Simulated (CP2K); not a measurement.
# C3H8B− (SMILES C=C[BH2-]C): GFN1-xTB

Aim: the energy change on altering one bond length of C3H8B− at GFN1-xTB, from 2 runs. 

The calculation is run with CP2K 2026.2.

1 further run of the same task is left out (set aside as unsound or not needed).

## 1. The molecule

C3H8B− has 12 atoms, charge -1, and is taken as a singlet. As SMILES, `C=C[BH2-]C`. Geometry: relaxed at GFN2-xTB. This is one conformer, not always the lowest.

Bond lengths: C1–C2 1.325 Å, C2–B3 1.622 Å, B3–C4 1.652 Å, C1–H5 1.093 Å, C1–H6 1.083 Å, C2–H7 1.096 Å, B3–H8 1.226 Å, B3–H9 1.226 Å, C4–H10 1.095 Å, C4–H11 1.095 Å, C4–H12 1.095 Å. Some angles: C1–C2–B3 127.7°, C2–B3–C4 109.5°, C1–C2–H7 115.2°, B3–C2–H7 117.1°, C2–C1–H5 124.4°, C2–C1–H6 121.3°, C2–B3–H8 109.5°, C2–B3–H9 109.4°, C4–B3–H8 109.8°, C4–B3–H9 109.8°.

## 2. Energy and gradient at GFN1-xTB

calc.inp reads:

```
&GLOBAL
    PROJECT_NAME calc
    RUN_TYPE ENERGY_FORCE
    PRINT_LEVEL MEDIUM
&END GLOBAL

&FORCE_EVAL
    METHOD Quickstep
    &DFT
        CHARGE -1
        &QS
            METHOD XTB
            EPS_DEFAULT 1.0E-10
            &XTB
                GFN_TYPE 1
                CHECK_ATOMIC_CHARGES F
            &END XTB
        &END QS
        &POISSON
            PERIODIC NONE
            POISSON_SOLVER ANALYTIC
        &END POISSON
        &SCF
            SCF_GUESS ATOMIC
            EPS_SCF 1.0E-07
            MAX_SCF 100
            ADDED_MOS 2
            &DIAGONALIZATION
                ALGORITHM STANDARD
            &END DIAGONALIZATION
            &MIXING
                METHOD BROYDEN_MIXING
                ALPHA 0.2
                NBUFFER 8
            &END MIXING
        &END SCF
        &PRINT
            &MOMENTS
                PERIODIC F
                REFERENCE COM
                MAX_MOMENT 1
            &END MOMENTS
            &MO ON
                ENERGIES T
                OCCUPATION_NUMBERS T
                NDIGITS 6
                &EACH
                    QS_SCF 0
                &END EACH
                ADD_LAST NUMERIC
            &END MO
            &HIRSHFELD OFF
            &END HIRSHFELD
        &END PRINT
    &END DFT
    &SUBSYS
        &CELL
            ABC 13.2 15.7 12.5
            PERIODIC NONE
        &END CELL
        &COORD
            C     -0.570830     2.095070     0.151670
            C      0.078030     0.940670     0.203230
            B     -0.447420    -0.513930    -0.284490
            C      0.721080    -1.646660    -0.000860
            H     -0.162860     3.049070     0.496350
            H     -1.574960     2.159290    -0.248660
            H      1.087690     0.991050     0.627150
            H     -1.467580    -0.806990     0.328280
            H     -0.704960    -0.473710    -1.482280
            H      1.651730    -1.423840    -0.533400
            H      0.977690    -1.721520     1.061310
            H      0.412390    -2.648510    -0.318310
        &END COORD
        &TOPOLOGY
            &CENTER_COORDINATES
            &END CENTER_COORDINATES
        &END TOPOLOGY
    &END SUBSYS
    &PRINT
        &FORCES ON
        &END FORCES
    &END PRINT
&END FORCE_EVAL
```

Launch:

```console
$ OMP_NUM_THREADS=1 cp2k.psmp -i calc.inp -o calc.out
```

Output:

```text
CP2K| version string:                                       CP2K version 2026.2
[...]
 GLOBAL| Method name                                                        CP2K
[...]
 GLOBAL| Run type                                                   ENERGY_FORCE
[...]
                             - Atoms:                                         12
[...]
                             - Spherical basis functions:                     32
[...]
 Number of electrons:                                                         24
[...]
     1 NoMix/Diag. 0.20E+00    0.0     0.24161503       -12.2247586562 -1.22E+01
[...]
    78 Broy./Diag. 0.20E+00    0.0     0.00000006       -12.2398214739 -1.30E-08
  *** SCF run converged in    78 steps ***
[...]
 TB_DIPOLE| Moment [Debye]          1.08062203       1.54959833       0.74140699
 TB_DIPOLE| Derivative [a.u.]       0.00000000       0.00000000       0.00000000
[...]
 ENERGY| Total FORCE_EVAL ( QS ) energy [hartree]            -12.239821438441057
 FORCES| Atomic forces [hartree/bohr]
 FORCES|   Atom     x               y               z               |f|
 FORCES|      1 -3.67451782E-03  7.21082205E-03 -1.72988424E-04   8.09493427E-03
 FORCES|      2  5.64074788E-03 -5.83556182E-03  1.22151283E-03   8.20755214E-03
 FORCES|      3  3.24878782E-03 -4.57414734E-05  1.39217761E-03   3.53480878E-03
 FORCES|      4 -3.82131778E-04 -5.56118195E-04 -2.62133819E-04   7.23882781E-04
 FORCES|      5 -7.14130312E-05 -2.01812871E-03 -3.91374287E-04   2.05696795E-03
 FORCES|      6 -3.22262143E-03  1.45366814E-03 -1.04814130E-03   3.68741646E-03
 FORCES|      7  7.43426181E-04 -1.14082231E-03  8.13316215E-05   1.36410148E-03
 FORCES|      8 -7.83507023E-04 -1.96561767E-04 -5.27728969E-05   8.09508963E-04
 FORCES|      9 -5.13112351E-04 -1.34443948E-04 -5.24122929E-04   7.45697194E-04
 FORCES|     10  9.62034700E-04  1.09585215E-03 -1.21888723E-03   1.90054960E-03
 FORCES|     11 -3.74038498E-04  5.95423742E-04  1.71657433E-03   1.85500988E-03
 FORCES|     12 -1.57365466E-03 -4.28387863E-04 -7.41175506E-04   1.79143693E-03
 FORCES| Sum    -3.73182388E-16  5.18790740E-16 -3.55618313E-17
[...]
```

Wall time 1.4 s (1 thread of Intel Xeon Platinum 8259CL at 2.50GHz (Skylake/Cascade Lake), shared host); peak memory 0.19 GiB.

## 3. The distorted shape, same level

qs.inp reads:

```
&GLOBAL
  PROJECT_NAME qs
  RUN_TYPE ENERGY_FORCE
  PRINT_LEVEL MEDIUM
&END
&FORCE_EVAL
  METHOD Quickstep
  &DFT
    CHARGE -1
    # Quickstep
    &QS
      METHOD XTB
      EPS_DEFAULT 1.0E-10
      &XTB
        GFN_TYPE 1
        CHECK_ATOMIC_CHARGES F
      &END
    &END
    # no periodic images
    &POISSON
      PERIODIC NONE
      POISSON_SOLVER ANALYTIC
    &END
    &SCF
      SCF_GUESS ATOMIC
      EPS_SCF 1.0E-07
      MAX_SCF 100
      ADDED_MOS 2
      &DIAGONALIZATION
        ALGORITHM STANDARD
      &END
      &MIXING
        METHOD BROYDEN_MIXING
        ALPHA 0.2
        NBUFFER 8
      &END
    &END
    # extra output
    &PRINT
      &MOMENTS
        PERIODIC F
        REFERENCE COM
        MAX_MOMENT 1
      &END
      &MO ON
        ENERGIES T
        OCCUPATION_NUMBERS T
        NDIGITS 6
        &EACH
          QS_SCF 0
        &END
        ADD_LAST NUMERIC
      &END
      &HIRSHFELD OFF
      &END
    &END
  &END
  &SUBSYS
    &CELL
      ABC 13.2 16.7 12.5
      PERIODIC NONE
    &END
    &COORD
      C     -0.262134     3.096940     0.469126
      C      0.386726     1.942540     0.520686
      B     -0.138724     0.487940     0.032966
      C      1.029776    -0.644790     0.316596
      H      0.145836     4.050940     0.813806
      H     -1.266264     3.161160     0.068796
      H      1.396386     1.992920     0.944606
      H     -1.158884     0.194880     0.645736
      H     -0.396264     0.528160    -1.164824
      H      1.960426    -0.421970    -0.215944
      H      1.286386    -0.719650     1.378766
      H      0.412390    -2.648510    -0.318310
    &END
    &TOPOLOGY
      &CENTER_COORDINATES
      &END
    &END
  &END
  # extra output
  &PRINT
    &FORCES ON
    &END
  &END
&END
```

Launch:

```console
$ OMP_NUM_THREADS=1 cp2k.psmp -i qs.inp -o qs.out
```

Output:

```text
CP2K| version string:                                       CP2K version 2026.2
[...]
 GLOBAL| Method name                                                        CP2K
[...]
 GLOBAL| Run type                                                   ENERGY_FORCE
[...]
                             - Atoms:                                         12
[...]
                             - Spherical basis functions:                     32
[...]
 Number of electrons:                                                         24
[...]
     1 NoMix/Diag. 0.20E+00    0.0     0.22399905       -12.0832611903 -1.21E+01
[...]
    34 Broy./Diag. 0.20E+00    0.0     0.00000003       -12.0950596454 -1.97E-08
  *** SCF run converged in    34 steps ***
[...]
 TB_DIPOLE| Moment [Debye]          1.24464554       4.29366890       1.32167312
 TB_DIPOLE| Derivative [a.u.]       0.00000000       0.00000000       0.00000000
[...]
 ENERGY| Total FORCE_EVAL ( QS ) energy [hartree]            -12.095059645574073
 FORCES| Atomic forces [hartree/bohr]
 FORCES|   Atom     x               y               z               |f|
 FORCES|      1 -4.81536844E-03  5.00044267E-03 -1.04845235E-03   7.02078717E-03
 FORCES|      2  1.15041646E-02 -7.40176859E-03  3.37513847E-03   1.40898382E-02
 FORCES|      3 -1.50087111E-03 -1.42389204E-02 -3.22447120E-03   1.46763989E-02
 FORCES|      4 -1.34729216E-02 -7.35303725E-03 -7.07117451E-03   1.68993574E-02
 FORCES|      5  1.77272291E-04 -3.38330998E-03 -5.50836642E-04   3.43243833E-03
 FORCES|      6 -2.91050355E-03  1.35734448E-03 -9.35633065E-04   3.34496999E-03
 FORCES|      7  4.59874554E-04 -1.15356068E-03 -3.71502658E-05   1.24240372E-03
 FORCES|      8  5.17794771E-04  1.32984705E-03 -5.76862975E-04   1.53927759E-03
 FORCES|      9 -1.61403850E-04  1.00183079E-03  1.18947443E-03   1.56351065E-03
 FORCES|     10 -3.59460257E-03 -1.24334483E-02 -4.87816340E-03   1.38314237E-02
 FORCES|     11 -4.38715345E-03 -1.27146096E-02 -3.26045662E-03   1.38397612E-02
 FORCES|     12  1.81837183E-02  4.99891899E-02  1.70185881E-02   5.58497901E-02
 FORCES| Sum     1.49186219E-16 -1.52655666E-16 -5.34294831E-16
[...]
```

It took 1.6 s on 1 thread of Intel Xeon Platinum 8259CL at 2.50GHz (Skylake/Cascade Lake), shared host; peak memory 0.2 GiB.

## 4. Outcome

Level: GFN1-xTB.

| quantity | value |
| --- | --- |
| first shape: total energy | -12.23982 Eh |
| first shape: HOMO energy | -5.26 eV |
| first shape: LUMO energy | -0.67 eV |
| first shape: HOMO–LUMO gap | 4.60 eV |
| first shape: dispersion energy | -8.60 kJ/mol |
| first shape: largest force on an atom | 0.422 eV/Å |
| distorted shape: total energy | -12.09506 Eh |
| distorted shape: HOMO energy | -5.70 eV |
| distorted shape: LUMO energy | -3.46 eV |
| distorted shape: HOMO–LUMO gap | 2.24 eV |
| distorted shape: dispersion energy | -9.12 kJ/mol |
| distorted shape: largest force on an atom | 2.872 eV/Å |
| energy change with the C4–H12 bond stretched from 1.095 to 2.191 Å | 3.939 eV |

In words: With the C4–H12 bond stretched from 1.095 to 2.191 Å the energy rises by 3.94 eV (91 kcal/mol). The first shape isn't relaxed at this level, so the change isn't measured from a minimum. The largest force (first shape) is 0.42 eV/Å: the shape isn't a stationary point for this species at this level.
